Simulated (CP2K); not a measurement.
# CH2NOSi (SMILES O=C=N[SiH2]) at GFN2-xTB

What is the vertical electron affinity of CH2NOSi at GFN2-xTB? 

The results are computed with CP2K 2026.2.

4 further runs of the same task are left out: 2 that didn't finish, 2 set aside as unsound or not needed.

## (1) Starting point

CH2NOSi has 6 atoms, charge 0, and is taken as a doublet. As SMILES, `O=C=N[SiH2]`. Geometry: relaxed at PBE0-D4/def2-TZVP.

Bond lengths: O1–C2 1.164 Å, C2–N3 1.195 Å, N3–Si4 1.706 Å, Si4–H5 1.486 Å, Si4–H6 1.486 Å. Angles: O1–C2–N3 178.3°, C2–N3–Si4 162.2°, N3–Si4–H5 108.6°, N3–Si4–H6 108.6°, H5–Si4–H6 111.4°.

## (2) The energy at GFN2-xTB

run.inp

```
&GLOBAL
  PROJECT run
  RUN_TYPE ENERGY
  PRINT_LEVEL MEDIUM
&END GLOBAL

&FORCE_EVAL
  METHOD Quickstep
  &DFT
    MULTIPLICITY 2
    UNRESTRICTED_KOHN_SHAM T
    &QS
      METHOD XTB
      EPS_DEFAULT 1.0E-10
      &XTB
        GFN_TYPE TBLITE
        &TBLITE
          METHOD GFN2
        &END TBLITE
        CHECK_ATOMIC_CHARGES F
      &END XTB
    &END QS
    &POISSON
      PERIODIC NONE
      POISSON_SOLVER ANALYTIC
    &END POISSON
    &SCF
      SCF_GUESS ATOMIC
      EPS_SCF 1.0E-06
      MAX_SCF 150
      ADDED_MOS 4
      &DIAGONALIZATION
        ALGORITHM STANDARD
      &END DIAGONALIZATION
      &MIXING
        METHOD DIRECT_P_MIXING
        ALPHA 0.4
      &END MIXING
      &SMEAR ON
        METHOD FERMI_DIRAC
        ELECTRONIC_TEMPERATURE [K] 300
        FIXED_MAGNETIC_MOMENT 1.0
      &END SMEAR
    &END SCF
    &PRINT
      &MOMENTS
        PERIODIC F
        REFERENCE COM
        MAX_MOMENT 1
      &END MOMENTS
      &MO ON
        ENERGIES T
        OCCUPATION_NUMBERS T
        NDIGITS 6
        &EACH
          QS_SCF 0
        &END EACH
        ADD_LAST NUMERIC
      &END MO
      &HIRSHFELD OFF
      &END HIRSHFELD
    &END PRINT
  &END DFT
  &SUBSYS
    &CELL
      ABC 12.6 13.6 13.4
      PERIODIC NONE
    &END CELL
    &COORD
      O      1.089700    -2.025700     1.610400
      C      0.648500    -1.177800     0.945400
      N      0.216300    -0.284900     0.279200
      Si    -0.683300     0.591600    -0.875300
      H      0.261300     1.214200    -1.839100
      H     -1.490500     1.618700    -0.166800
    &END COORD
    &TOPOLOGY
      &CENTER_COORDINATES
      &END CENTER_COORDINATES
    &END TOPOLOGY
  &END SUBSYS
&END FORCE_EVAL
```

On the command line:

```bash
$ OMP_NUM_THREADS=1 cp2k.psmp -i run.inp > run.out 2>&1
```

Output:

```text
CP2K| version string:                                       CP2K version 2026.2
[...]
 GLOBAL| Method name                                                        CP2K
[...]
 GLOBAL| Run type                                                         ENERGY
[...]
                             - Atoms:                                          6
[...]
                             - Spherical basis functions:                     23
[...]
 Number of electrons:                                                         11
[...]
  *** SCF run converged in    16 steps ***
[...]
  Fermi energy:                                                -0.28558725955008
[...]
 TB_DIPOLE| Moment [Debye]         -1.69093509       1.57076803      -2.14819055
 TB_DIPOLE| Derivative [a.u.]       0.00000000       0.00000000       0.00000000
[...]
 ENERGY| Total FORCE_EVAL ( QS ) energy [hartree]            -11.869277844261660
[...]
```

It took 1 s on 1 thread of Intel Xeon 6975P-C (Granite Rapids), shared host; peak memory 0.24 GiB.

## (3) The singlet anion, same level

qs.inp

```
&GLOBAL
 PROJECT qs
 RUN_TYPE ENERGY
 PRINT_LEVEL MEDIUM
&END GLOBAL
&FORCE_EVAL
 METHOD QUICKSTEP
 &DFT
  CHARGE -1
  MULTIPLICITY 1
  &QS
   METHOD XTB
   EPS_DEFAULT 1.0E-10
   &XTB
    GFN_TYPE TBLITE
    &TBLITE
     METHOD GFN2
    &END TBLITE
    CHECK_ATOMIC_CHARGES F
   &END XTB
  &END QS
  &POISSON
   PERIODIC NONE
   POISSON_SOLVER ANALYTIC
  &END POISSON
  &SCF
   SCF_GUESS ATOMIC
   EPS_SCF 1.0E-06
   MAX_SCF 150
   ADDED_MOS 4
   &DIAGONALIZATION
    ALGORITHM STANDARD
   &END DIAGONALIZATION
   &MIXING
    METHOD DIRECT_P_MIXING
    ALPHA 0.4
   &END MIXING
   &SMEAR ON
    METHOD FERMI_DIRAC
    ELECTRONIC_TEMPERATURE [K] 300
   &END SMEAR
  &END SCF
  &PRINT
   &MOMENTS
    PERIODIC F
    REFERENCE COM
    MAX_MOMENT 1
   &END MOMENTS
   &MO ON
    ENERGIES T
    OCCUPATION_NUMBERS T
    NDIGITS 6
    &EACH
     QS_SCF 0
    &END EACH
    ADD_LAST NUMERIC
   &END MO
   &HIRSHFELD OFF
   &END HIRSHFELD
  &END PRINT
 &END DFT
 &SUBSYS
  &CELL
   ABC [angstrom] 12.6 13.6 13.4
   PERIODIC NONE
  &END CELL
  &COORD
   O      1.089700    -2.025700     1.610400
   C      0.648500    -1.177800     0.945400
   N      0.216300    -0.284900     0.279200
   Si    -0.683300     0.591600    -0.875300
   H      0.261300     1.214200    -1.839100
   H     -1.490500     1.618700    -0.166800
  &END COORD
  &TOPOLOGY
   &CENTER_COORDINATES
   &END CENTER_COORDINATES
  &END TOPOLOGY
 &END SUBSYS
&END FORCE_EVAL
```

On the command line:

```bash
$ OMP_NUM_THREADS=1 cp2k.psmp -i qs.inp > qs.out 2>&1
```

Output:

```text
CP2K| version string:                                       CP2K version 2026.2
[...]
 GLOBAL| Method name                                                        CP2K
[...]
 GLOBAL| Run type                                                         ENERGY
[...]
                             - Atoms:                                          6
[...]
                             - Spherical basis functions:                     23
[...]
 Number of electrons:                                                         22
[...]
  *** SCF run converged in    16 steps ***
[...]
  Fermi energy:                                                -0.01639084317820
[...]
 TB_DIPOLE| Moment [Debye]         -0.20571161      -1.73962353       0.20637396
 TB_DIPOLE| Derivative [a.u.]       0.00000000       0.00000000       0.00000000
[...]
 ENERGY| Total FORCE_EVAL ( QS ) energy [hartree]            -12.045640876222514
[...]
```

Wall time 0.97 s (1 thread of Intel Xeon 6975P-C (Granite Rapids), shared host); peak memory 0.24 GiB.

## (4) Summary of results

Level: GFN2-xTB.

```
                                                  quantity          value
                             doublet CH2NOSi: total energy   -11.86928 Eh
doublet CH2NOSi: dipole moment (from atomic charges alone)         3.15 D
       doublet CH2NOSi: HOMO energy (highest over α and β)       -8.47 eV
        doublet CH2NOSi: LUMO energy (lowest over α and β)       -7.87 eV
                        doublet CH2NOSi: dispersion energy   -8.38 kJ/mol
                               singlet anion: total energy   -12.04564 Eh
                                singlet anion: HOMO energy       -1.85 eV
                                singlet anion: LUMO energy        0.45 eV
                              singlet anion: HOMO–LUMO gap        2.30 eV
                          singlet anion: dispersion energy  -11.76 kJ/mol
         vertical electron affinity (to the singlet anion)       4.799 eV
```

What this shows: At fixed nuclei the extra electron is bound by 4.80 eV (463 kJ/mol). A minimal valence basis can't be trusted even for the sign of an electron affinity. No empirical shift is applied, and without it xTB methods put this difference several eV too high. The dipole (doublet CH2NOSi) comes from point charges on the atoms alone, without atomic dipoles, so it is partial.
